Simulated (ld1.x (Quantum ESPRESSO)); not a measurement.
**Pseudopotential generation for Se: PAW, PBEsol**

Aim: build the potential from the settings below, then test how well it stands in for the atom: other configurations, scattering, ghost states and the plane-wave cutoff that it needs.

The numbers are computed with ld1.x (Quantum ESPRESSO) 7.5 (PBEsol, scalar-relativistic, spin-unpolarised reference atom).

## Step 1: The design

Typed settings, in words:

```
element                 : selenium (Se, Z = 34)
type                    : PAW
frozen core             : [Ne]
valence charge          : 24
reference configuration : 3s2 3p6 3d10 4s2 4p4
partial waves           : 3s (bound): rcut 1.00, rcutus 1.05 bohr; 4s (bound): rcut 1.00, rcutus 1.05 bohr; 3p (bound): rcut 0.85, rcutus 1.10 bohr; 4p (bound): rcut 0.85, rcutus 1.10 bohr; 3d (bound): rcut 0.60, rcutus 0.85 bohr; 3d channel at -1.2 Ry: rcut 0.60, rcutus 0.85 bohr
local potential         : all-electron potential smoothed inside 1.05 bohr (lloc = -1)
core correction         : Bessel-smoothed model core inside 0.75 bohr
augmentation charge     : PSQ, inside the norm-conserving radii
```

An earlier all-electron run gives the scale for the radii.

All-electron outer shells of the reference configuration (PBEsol, scalar-relativistic, ld1.x):

| shell | level (eV) | outermost node (bohr) | outermost maximum (bohr) |
| --- | --- | --- | --- |
| 2s | -1605.96 | 0.06 | 0.17 |
| 2p | -1412.93 | – | 0.13 |
| 3s | -213.09 | 0.24 | 0.50 |
| 3p | -152.76 | 0.21 | 0.50 |
| 3d | -53.12 | – | 0.45 |
| 4s | -17.29 | 0.70 | 1.51 |
| 4p | -6.51 | 0.74 | 1.80 |

## Step 2: Generating the potential

File Se.in:

```
 &input
   title='Se', zed=34., rel=1, dft='PBESOL', iswitch=3,
   config='[Ar] 3d10 4s2 4p4',
   nld=3, rlderiv=1.20, eminld=-18.0, emaxld=5.0, deld=0.04
 /
 &inputp
   pseudotype=3, lpaw=.true., tm=.true., lloc=-1, rcloc=1.05,
   nlcc=.true., new_core_ps=.true., rcore=0.75,
   which_augfun='PSQ', rmatch_augfun_nc=.true.,
   file_pseudopw='Se.UPF', file_wfcaegen='ae.wfc', file_wfcncgen='nc.wfc', file_beta='beta', file_chi='chi', file_wfcusgen='us.wfc'
 /
6
3S  1  0   2.00   0.00  1.00  1.05  0.0
4S  2  0   2.00   0.00  1.00  1.05  0.0
3P  2  1   6.00   0.00  0.85  1.10  0.0
4P  3  1   4.00   0.00  0.85  1.10  0.0
3D  3  2  10.00   0.00  0.60  0.85  0.0
3D  3  2   0.00  -1.20  0.60  0.85  0.0
 &test
   configts(1)='3s2 3p6 3d10 4s2 4p4'
 /
```

On the command line:

```
ld1.x < Se.in > Se.out
```

The output, Se.out (without the banner and most projector matrices):

```text
     Program LD1 v.7.5
     --------------------------- All-electron run ----------------------------

     Se
     scalar relativistic calculation

     atomic number is 34.00
     dft =PBESOL   lsd =0 sic =0 latt =0  beta=0.20 tr2=1.0E-14
     Exchange-correlation= PBESOL
                           (   1   4  10   8   0   0   0)
     mesh =1211 r(mesh) =  99.34906 a.u. xmin = -7.00 dx = 0.01250
     1 Ry =  13.60569312 eV, c = 137.03599908

     n l     nl                  e(Ry)          e(Ha)          e(eV)
     1 0     1S 1( 2.00)      -918.3905      -459.1953    -12495.3394
     2 0     2S 1( 2.00)      -118.0358       -59.0179     -1605.9587
     2 1     2P 1( 6.00)      -103.8487       -51.9243     -1412.9329
     3 0     3S 1( 2.00)       -15.6618        -7.8309      -213.0903
     3 1     3P 1( 6.00)       -11.2273        -5.6137      -152.7552
     3 2     3D 1(10.00)        -3.9042        -1.9521       -53.1197
     4 0     4S 1( 2.00)        -1.2709        -0.6355       -17.2916
     4 1     4P 1( 4.00)        -0.4785        -0.2392        -6.5101

     final scf error:  7.0E-15 reached in  37 iterations

     Etot =   -4856.606378 Ry,   -2428.303189 Ha,  -66077.495998 eV

     Ekin =    4955.356302 Ry,    2477.678151 Ha,   67421.057163 eV
     Encl =  -11711.959396 Ry,   -5855.979698 Ha, -159349.325415 eV
     Eh   =    2072.227662 Ry,    1036.113831 Ha,   28194.093646 eV
     Exc  =    -172.230946 Ry,     -86.115473 Ha,   -2343.321391 eV

     normalization and overlap integrals

     s(1S/1S) =  1.000000  <r> =   0.0441  <r2> =    0.0026  r(max) =   0.0287
     s(2S/2S) =  1.000000  <r> =   0.1961  <r2> =    0.0453  r(max) =   0.1651
     s(2P/2P) =  1.000000  <r> =   0.1712  <r2> =    0.0359  r(max) =   0.1318
     s(3S/3S) =  1.000000  <r> =   0.5745  <r2> =    0.3801  r(max) =   0.5021
     s(3P/3P) =  1.000000  <r> =   0.5899  <r2> =    0.4084  r(max) =   0.5021
     s(3D/3D) =  1.000000  <r> =   0.6308  <r2> =    0.4982  r(max) =   0.4544
     s(4S/4S) =  1.000000  <r> =   1.7946  <r2> =    3.7050  r(max) =   1.5085
     s(4P/4P) =  1.000000  <r> =   2.2971  <r2> =    6.2421  r(max) =   1.7970

     ------------------------ End of All-electron run ------------------------

     --------------------- Generating PAW atomic setup --------------------

      Generating local potential from pseudized AE potential:
      Matching radius rcloc =   1.0500

      Local pseudo, rcloc= 1.050 Estimated cut-off energy=    22.34 Ry

      Computing core charge for nlcc:

       r > 0.76 : true rho core
      Core charge pseudized with two Bessel functions
      Integrated core pseudo-charge :   0.04
      Wfc-us  3S rcutus= 1.050  Estimated cut-off energy=    50.57 Ry
      Wfc-us  4S rcutus= 1.050  Estimated cut-off energy=   104.62 Ry
      Wfc-us  3P rcutus= 1.104  Estimated cut-off energy=    70.99 Ry
      Wfc-us  4P rcutus= 1.104  Estimated cut-off energy=   134.94 Ry
      Wfc-us  3D rcutus= 0.860  Estimated cut-off energy=   157.85 Ry
      Wfc-us  3D rcutus= 0.860  Estimated cut-off energy=   184.72 Ry

     Required augmentation: PSQ   radius:    1.100000

     Q pseudized with Bessel functions
     Expected ecutrho=    1089.2845 due to l1=  2   l2=  2

     Estimated PAW energy = -852.988289 Ryd

     The PAW screened D coefficients
     1.97297     6.10611     0.00000     0.00000     0.00000     0.00000
     6.10611     3.07224     0.00000     0.00000     0.00000     0.00000
     0.00000     0.00000    -8.10997     0.08947     0.00000     0.00000
     0.00000     0.00000     0.08947    -1.97635     0.00000     0.00000
     0.00000     0.00000     0.00000     0.00000    -7.69155    -4.36183
     0.00000     0.00000     0.00000     0.00000    -4.36183    -2.45628

     The PAW descreened D coefficients (US)
     0.85489    -2.18480     0.00000     0.00000     0.00000     0.00000
    -2.18480    -3.47654     0.00000     0.00000     0.00000     0.00000
     0.00000     0.00000     3.37417    -2.54165     0.00000     0.00000
     0.00000     0.00000    -2.54165    -9.12611     0.00000     0.00000
     0.00000     0.00000     0.00000     0.00000     1.81222     1.66988
     0.00000     0.00000     0.00000     0.00000     1.66988     1.37117

     ------------------- End of pseudopotential generation -------------------

     [... the all-electron block is printed once more ...]


     Computing logarithmic derivative in   1.19711
     Computing logarithmic derivative in   1.19711
     Computing the partial wave expansion
     R is outside the sphere for l=    0 j= 0.00
     R is outside the sphere for l=    0 j= 0.00
     R is outside the sphere for l=    1 j= 0.00
     R is outside the sphere for l=    1 j= 0.00
     R is outside the sphere for l=    2 j= 0.00
     R is outside the sphere for l=    2 j= 0.00

     ---------------------- Testing the pseudopotential ----------------------

     Se
     scalar relativistic calculation

     atomic number is 34.00   valence charge is 24.00
     dft = SLA  PW   PSX  PSC   lsd =0 sic =0 latt =0  beta=0.20 tr2=1.0E-14
     mesh =1211 r(mesh) =  99.34906 xmin = -7.00 dx = 0.01250

     n l     nl             e AE (Ry)        e PS (Ry)    De AE-PS (Ry)
     1 0     3S   1( 2.00)      -15.66185      -15.66137       -0.00048
     2 1     3P   1( 6.00)      -11.22730      -11.22685       -0.00046
     3 2     3D   1(10.00)       -3.90422       -3.90381       -0.00041
     2 0     4S   1( 2.00)       -1.27091       -1.27085       -0.00006
     3 1     4P   1( 4.00)       -0.47848       -0.47845       -0.00004

     eps = 9.7E-15  iter = 10

     Etot =   -4856.606378 Ry,   -2428.303189 Ha,  -66077.495998 eV
     Etotps =  -852.988314 Ry,    -426.494157 Ha,  -11605.497235 eV

     Ekin =     815.877023 Ry,     407.938512 Ha,   11100.572403 eV
     Encl =   -2117.544900 Ry,   -1058.772450 Ha,  -28810.666079 eV
     Ehrt =     620.911600 Ry,     310.455800 Ha,    8447.932687 eV
     Ecxc =    -172.232037 Ry,     -86.116019 Ha,   -2343.336246 eV
     (Ecc =      -0.028128 Ry,      -0.014064 Ha,      -0.382707 eV)

     ---------------------- End of pseudopotential test ----------------------
```

It took 2 s on 1 thread of Neoverse-V2, shared host. This counts the later configuration tests of the new file too.

All-electron and pseudo partial waves u(r) = r·R(r), from the program's wave files:

```csv
r (bohr),4p AE,4p PS
0.055,-0.1343,0.0348
0.110,-0.1879,0.1336
0.165,-0.1061,0.2805
0.220,0.0299,0.4521
0.275,0.1587,0.6213
0.330,0.2516,0.7619
0.385,0.3013,0.8532
0.440,0.3111,0.8821
0.495,0.2889,0.8459
0.550,0.2431,0.7508
0.605,0.1814,0.6108
0.660,0.1100,0.4443
0.715,0.0337,0.2706
0.770,-0.0439,0.1060
0.825,-0.1202,-0.0380
0.880,-0.1935,-0.1565
0.935,-0.2625,-0.2501
0.990,-0.3264,-0.3241
1.045,-0.3850,-0.3849
1.100,-0.4380,-0.4380
1.155,-0.4855,-0.4855
1.210,-0.5277,-0.5277
1.265,-0.5646,-0.5646
1.320,-0.5966,-0.5966
1.375,-0.6239,-0.6239
1.430,-0.6469,-0.6469
```

[end of part 1 of 2]
